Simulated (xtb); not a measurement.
# GFN2-xTB run of HfNH2Br2Cl (SMILES [NH2][Hf]([Cl])([Br])[Br])

We compute a structure relaxation of HfNH2Br2Cl. 

The calculation is run with xtb 6.7.1.

5 further runs of the same task are left out: 5 set aside as unsound or not needed.

### 1 The system as given

The species is HfNH2Br2Cl (7 atoms), meant as a singlet with charge 0. As SMILES, `[NH2][Hf]([Cl])([Br])[Br]`. All atoms were displaced at random from a relaxed shape. The run starts from this shape.

Bond lengths: N1–Hf2 1.933 Å, Hf2–Cl3 2.328 Å, Hf2–Br4 2.505 Å, Hf2–Br5 2.539 Å, N1–H6 1.070 Å, N1–H7 1.018 Å. Angles: N1–Hf2–Cl3 124.9°, N1–Hf2–Br4 108.7°, N1–Hf2–Br5 107.4°, Cl3–Hf2–Br4 103.3°, Cl3–Hf2–Br5 103.7°, Br4–Hf2–Br5 107.8°, Hf2–N1–H6 121.4°, Hf2–N1–H7 137.9°, H6–N1–H7 98.0°.

### 2 A geometry optimisation at GFN2-xTB

The input, start.xyz:

```xyz
7
Br2ClH2HfN
N     -0.50428000     0.75600000     0.98020000
Hf     0.35632000    -0.40499000    -0.30375000
Cl     2.06771000    -1.90241000     0.19283000
Br    -1.38740000    -1.85368000    -1.37050000
Br     1.35204000     1.06943000    -2.11499000
H     -1.52661000     0.61498000     1.26225000
H     -0.38500000     1.69896000     1.34517000
```

Run with:

```sh
$ xtb start.xyz -o lax --gfn2 > out.txt
```

Output:

```text
* xtb version 6.7.1
[...]
          :  # basis functions                  46          :
[...]
          :  # electrons                        32          :
[...]
          :  Hamiltonian                  GFN2-xTB          :
[...]
          :  net charge                          0          :
          :  unpaired electrons                  0          :
[...]
   *** convergence criteria satisfied after 23 iterations ***
[...]
   *** GEOMETRY OPTIMIZATION CONVERGED AFTER 11 ITERATIONS ***
[...]
   *** convergence criteria satisfied after 3 iterations ***
[...]
         ::                     SUMMARY                     ::
         :::::::::::::::::::::::::::::::::::::::::::::::::::::
         :: total energy             -18.338983307198 Eh    ::
         :: gradient norm              0.002337843420 Eh/a0 ::
         :: HOMO-LUMO gap              2.642890533600 eV    ::
         ::.................................................::
         :: SCC energy               -18.400433416926 Eh    ::
         :: -> isotropic ES            0.004588005705 Eh    ::
         :: -> anisotropic ES         -0.006530013193 Eh    ::
         :: -> anisotropic XC         -0.026607146991 Eh    ::
         :: -> dispersion             -0.006112623042 Eh    ::
         :: repulsion energy           0.061450109728 Eh    ::
         :: add. restraining           0.000000000000 Eh    ::
         :: total charge              -0.000000000000 e     ::
         :::::::::::::::::::::::::::::::::::::::::::::::::::::
[...]
        16        2.0000           -0.4160816             -11.3222 (HOMO)
        17                         -0.3189572              -8.6793 (LUMO)
[...]
     #   Z          covCN         q      C6AA      α(0)
     1   7 N        2.465    -0.541    34.706     8.749
     2  72 Hf       3.007     1.093   132.835    24.811
     3  17 Cl       0.731    -0.421   112.641    16.234
     4  35 Br       0.755    -0.244   191.252    22.296
     5  35 Br       0.755    -0.243   191.206    22.293
     6   1 H        0.872     0.178     1.221     1.730
     7   1 H        0.870     0.177     1.229     1.736
[...]
     #   Z sym  total        # sym  WBO       # sym  WBO       # sym  WBO
 ---------------------------------------------------------------------------
     1   7 N    3.024 --     2 Hf   0.930     7 H    0.916     6 H    0.916
     2  72 Hf   3.728 --     5 Br   0.963     4 Br   0.961     1 N    0.930
                             3 Cl   0.785
     3  17 Cl   1.020 --     2 Hf   0.785
     4  35 Br   1.206 --     2 Hf   0.961
     5  35 Br   1.207 --     2 Hf   0.963
     6   1 H    0.968 --     1 N    0.916
     7   1 H    0.969 --     1 N    0.916
 ---------------------------------------------------------------------------
[...]
molecular dipole:
                 x           y           z       tot (Debye)
 q only:       -0.829       0.954       0.800
   full:       -0.022       0.669       2.686       7.036
molecular quadrupole (traceless):
[...]
          | TOTAL ENERGY              -18.338983307198 Eh   |
          | GRADIENT NORM               0.002337843420 Eh/α |
          | HOMO-LUMO GAP               2.642890533600 eV   |
           -------------------------------------------------
[...]
```

Standard error:

```text
normal termination of xtb
```

It also wrote xtbopt.xyz:

```text
7
 energy: -18.338983307198 gnorm: 0.002337843420 xtb: 6.7.1
N           -0.61022310736443        0.78388274276376        0.94716481960796
Hf           0.37647387594708       -0.41014626725796       -0.29978702871616
Cl           2.06211421337124       -1.84708914097632        0.20442034559545
Br          -1.35123591499352       -1.80409564710248       -1.43588881696714
Br           1.31175228874966        0.99692756781216       -2.13432735187547
H           -1.50865594996911        0.57918557104022        1.38594035227840
H           -0.30744540574094        1.67962517372063        1.32368768007696
```

Wall time 0.28 s (1 thread of Intel Xeon at 2.70GHz, shared host).

The path in brief:

| step | energy from the first frame kept (eV) |
| --- | --- |
| 0 | 0.0000 |
| 1 | -0.0816 |
| 2 | -0.0679 |
| 3 | -0.1339 |
| 4 | -0.1431 |
| 5 | -0.1422 |
| 6 | -0.1483 |
| 7 | -0.1488 |
| 8 | -0.1493 |
| 9 | -0.1499 |
| 10 | -0.1501 |

After the run. Bond lengths: N1–Hf2 1.989 Å, Hf2–Cl3 2.272 Å, Hf2–Br4 2.494 Å, Hf2–Br5 2.494 Å, N1–H6 1.021 Å, N1–H7 1.018 Å. Angles: N1–Hf2–Cl3 127.5°, N1–Hf2–Br4 106.1°, N1–Hf2–Br5 108.0°, Cl3–Hf2–Br4 105.2°, Cl3–Hf2–Br5 104.0°, Br4–Hf2–Br5 103.9°, Hf2–N1–H6 125.9°, Hf2–N1–H7 127.8°, H6–N1–H7 106.2°.

### 3 Results

At GFN2-xTB:

| quantity | value |
| --- | --- |
| total energy at the end | -18.33898 Eh |
| dipole moment | 7.04 D |
| HOMO energy | -11.32 eV |
| LUMO energy | -8.68 eV |
| HOMO–LUMO gap | 2.64 eV |
| dispersion energy | -16.05 kJ/mol |
| mean polarisability (D4 model) | 97.8 bohr³ |

At the final geometry: Bond lengths: N1–Hf2 1.989 Å, Hf2–Cl3 2.272 Å, Hf2–Br4 2.494 Å, Hf2–Br5 2.494 Å, N1–H6 1.021 Å, N1–H7 1.018 Å. Angles: N1–Hf2–Cl3 127.5°, N1–Hf2–Br4 106.1°, N1–Hf2–Br5 108.0°, Cl3–Hf2–Br4 105.2°, Cl3–Hf2–Br5 104.0°, Br4–Hf2–Br5 103.9°, Hf2–N1–H6 125.9°, Hf2–N1–H7 127.8°, H6–N1–H7 106.2°. The optimisation took 11 steps and changed the energy by -0.150 eV.
